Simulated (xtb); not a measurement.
**PbCl4 (SMILES [Cl][Pb]([Cl])([Cl])[Cl]) at 4 levels**

Aim: a comparison of 4 runs (GFN-FF, GFN0-xTB, GFN1-xTB, GFN2-xTB) of PbCl4. 

The calculation is run with xtb 6.7.1.

3 further runs of the same task are left out: 1 that didn't finish, 2 set aside as unsound or not needed.

## (1) The structure to begin with

PbCl4 has 5 atoms, charge 0, and is taken as a singlet. As SMILES, `[Cl][Pb]([Cl])([Cl])[Cl]`. The shape comes from GFN2-xTB, which is rough for such elements, and wasn't checked as a minimum.

Bond lengths: Pb1–Cl2 2.482 Å, Pb1–Cl3 2.485 Å, Pb1–Cl4 2.483 Å, Pb1–Cl5 2.482 Å. Angles: Cl2–Pb1–Cl3 109.3°, Cl2–Pb1–Cl4 109.6°, Cl2–Pb1–Cl5 109.5°, Cl3–Pb1–Cl4 109.4°, Cl3–Pb1–Cl5 109.5°, Cl4–Pb1–Cl5 109.4°.

## (2) Energy and gradient at GFN-FF (run 1)

Contents of .CHRG:

```
0
```

Contents of .UHF:

```
0
```

Contents of coord:

```
$coord
     -0.003023561799     -0.000623609621      0.000548020576  pb
      0.026380576700     -0.036244947070      4.691547460563  cl
      4.418576521861      0.022260973748     -1.579168533305  cl
     -2.228024895456      3.836125135729     -1.529771092407  cl
     -2.213889744044     -3.821517552786     -1.583155855428  cl
$end
```

Run with:

```console
$ xtb coord --gfnff --grad > xtb.out
```

Log:

```text
* xtb version 6.7.1
[...]
         ::                     SUMMARY                     ::
         :::::::::::::::::::::::::::::::::::::::::::::::::::::
         :: total energy              -0.111430284963 Eh    ::
         :: gradient norm              0.005830139620 Eh/a0 ::
         ::.................................................::
         :: bond energy               -0.108271321130 Eh    ::
         :: angle energy               0.000000749440 Eh    ::
         :: torsion energy             0.000000000000 Eh    ::
         :: repulsion energy           0.017317293796 Eh    ::
         :: electrostat energy        -0.016287173854 Eh    ::
         :: dispersion energy         -0.004189833215 Eh    ::
         :: HB energy                  0.000000000000 Eh    ::
         :: XB energy                  0.000000000000 Eh    ::
         :: bonded atm energy          0.000000000000 Eh    ::
         :: external energy            0.000000000000 Eh    ::
         :: add. restraining           0.000000000000 Eh    ::
         :: total charge               0.000000000000 e     ::
[...]
molecular dipole:
                 x           y           z       tot (Debye)
 q only:       -0.000       0.000       0.000       0.001
           -------------------------------------------------
          | TOTAL ENERGY               -0.111430284963 Eh   |
          | GRADIENT NORM               0.005830139620 Eh/α |
           -------------------------------------------------
########################################################################
[WARNING] Runtime exception occurred
-1- gfnff_setup: Could not read topology file.
########################################################################
[...]
```

Standard error:

```text
normal termination of xtb
```

Run time: 0.018 s. Hardware: 1 thread of Arm Neoverse N1, shared host.

## (3) Energy and forces at GFN0-xTB (run 2)

Contents of detailed.inp:

```
$chrg 0
$spin 0
$end
```

Contents of input.xyz:

```xyz
5

Pb    -0.001600    -0.000330     0.000290
Cl     0.013960    -0.019180     2.482660
Cl     2.338210     0.011780    -0.835660
Cl    -1.179020     2.029990    -0.809520
Cl    -1.171540    -2.022260    -0.837770
```

Run with:

```console
$ xtb input.xyz --grad -I detailed.inp --gfn 0 > input.out 2> xtb.err
```

Log:

```text
* xtb version 6.7.1
[...]
          :  # basis functions                  44          :
[...]
          :  # electrons                        32          :
[...]
 Zeroth order Hamiltonian       ...        0 min,  0.000 sec ( 15.383%)
[...]
         ::                     SUMMARY                     ::
         :::::::::::::::::::::::::::::::::::::::::::::::::::::
         :: total energy             -19.610162361930 Eh    ::
         :: gradient norm              0.017463268594 Eh/a0 ::
         :: HOMO-LUMO gap              1.432460344034 eV    ::
         ::.................................................::
         :: H0 energy                -19.571203455975 Eh    ::
         :: repulsion energy           0.004757573346 Eh    ::
         :: electrostat energy        -0.041579323973 Eh    ::
         :: -> Gsolv                   0.000000000000 Eh    ::
         ::    -> Gsasa                0.000000000000 Eh    ::
         ::    -> Gshift               0.000000000000 Eh    ::
         :: dispersion energy         -0.002137155329 Eh    ::
         :: short-range corr.          0.000000000000 Eh    ::
         :: add. restraining           0.000000000000 Eh    ::
         :: total charge               0.000000000000 e     ::
         :::::::::::::::::::::::::::::::::::::::::::::::::::::
[...]
        16        2.0000           -0.4512052             -12.2779 (HOMO)
        17                         -0.3985633             -10.8455 (LUMO)
[...]
          | TOTAL ENERGY              -19.610162361930 Eh   |
          | GRADIENT NORM               0.017463268594 Eh/α |
          | HOMO-LUMO GAP               1.432460344034 eV   |
           -------------------------------------------------
[...]
```

Standard error:

```text
normal termination of xtb
```

It took 0.03 s on 1 thread of Arm Neoverse N1, shared host.

Run 3 isn't shown in full; the table further down has it.

## (4) Energy and gradient at GFN2-xTB (run 4)

.CHRG is that of step 2.

.UHF is that of step 2.

Contents of input.xyz:

```xyz
5
start
Pb    -0.00160    -0.00033     0.00029
Cl     0.01396    -0.01918     2.48266
Cl     2.33821     0.01178    -0.83566
Cl    -1.17902     2.02999    -0.80952
Cl    -1.17154    -2.02226    -0.83777
```

Run with:

```console
$ xtb input.xyz --grad --gfn 2 --json > input.out 2> xtb.err
```

Log:

```text
* xtb version 6.7.1
[...]
          :  # basis functions                  44          :
[...]
          :  # electrons                        32          :
[...]
          :  Hamiltonian                  GFN2-xTB          :
[...]
          :  net charge                          0          :
          :  unpaired electrons                  0          :
[...]
   *** convergence criteria satisfied after 11 iterations ***
[...]
         ::                     SUMMARY                     ::
         :::::::::::::::::::::::::::::::::::::::::::::::::::::
         :: total energy             -20.552835598052 Eh    ::
         :: gradient norm              0.000557309522 Eh/a0 ::
         :: HOMO-LUMO gap              1.020967599158 eV    ::
         ::.................................................::
         :: SCC energy               -20.554277338746 Eh    ::
         :: -> isotropic ES            0.039331238370 Eh    ::
         :: -> anisotropic ES          0.004249969123 Eh    ::
         :: -> anisotropic XC          0.003177835627 Eh    ::
         :: -> dispersion             -0.006540784933 Eh    ::
         :: repulsion energy           0.001441740694 Eh    ::
         :: add. restraining           0.000000000000 Eh    ::
         :: total charge               0.000000000006 e     ::
         :::::::::::::::::::::::::::::::::::::::::::::::::::::
[...]
        16        2.0000           -0.4622865             -12.5795 (HOMO)
        17                         -0.4247666             -11.5585 (LUMO)
[...]
          | TOTAL ENERGY              -20.552835598052 Eh   |
          | GRADIENT NORM               0.000557309522 Eh/α |
          | HOMO-LUMO GAP               1.020967599158 eV   |
           -------------------------------------------------
[...]
```

Standard error:

```text
normal termination of xtb
```

It took 0.034 s on 1 thread of Arm Neoverse N1, shared host.

## (5) The series

```csv
run,level,energy (Eh),dipole moment (D),dispersion energy (kJ/mol),largest force (eV/Å),wall time
1,GFN-FF,-0.111430,0.00,-11.00,0.158,0.018 s
2,GFN0-xTB,-19.610162,0.04,-5.61,0.456,0.03 s
3,GFN1-xTB,-18.719527,0.02,-8.19,0.625,0.03 s
4,GFN2-xTB,-20.552836,0.01,-17.17,0.020,0.034 s
```

## (6) Results

| quantity | value |
| --- | --- |
| run 4: total energy | -20.55284 Eh |
| run 4: dipole moment | 0.01 D |
| run 4: HOMO energy | -12.58 eV |
| run 4: LUMO energy | -11.56 eV |
| run 4: HOMO–LUMO gap | 1.02 eV |
| run 4: dispersion energy | -17.17 kJ/mol |
| run 4: largest force on an atom | 0.020 eV/Å |
| run 4: mean polarisability (D4 model) | 101.9 bohr³ |

What this shows: Over runs 2, 3, 4 the HOMO–LUMO gap runs from 1.02 eV (GFN2-xTB) to 2.16 eV (GFN1-xTB). Force-field and semi-empirical energies have zeros of their own, so their totals don't compare. All runs together took 0.11 s, the longest 0.034 s.
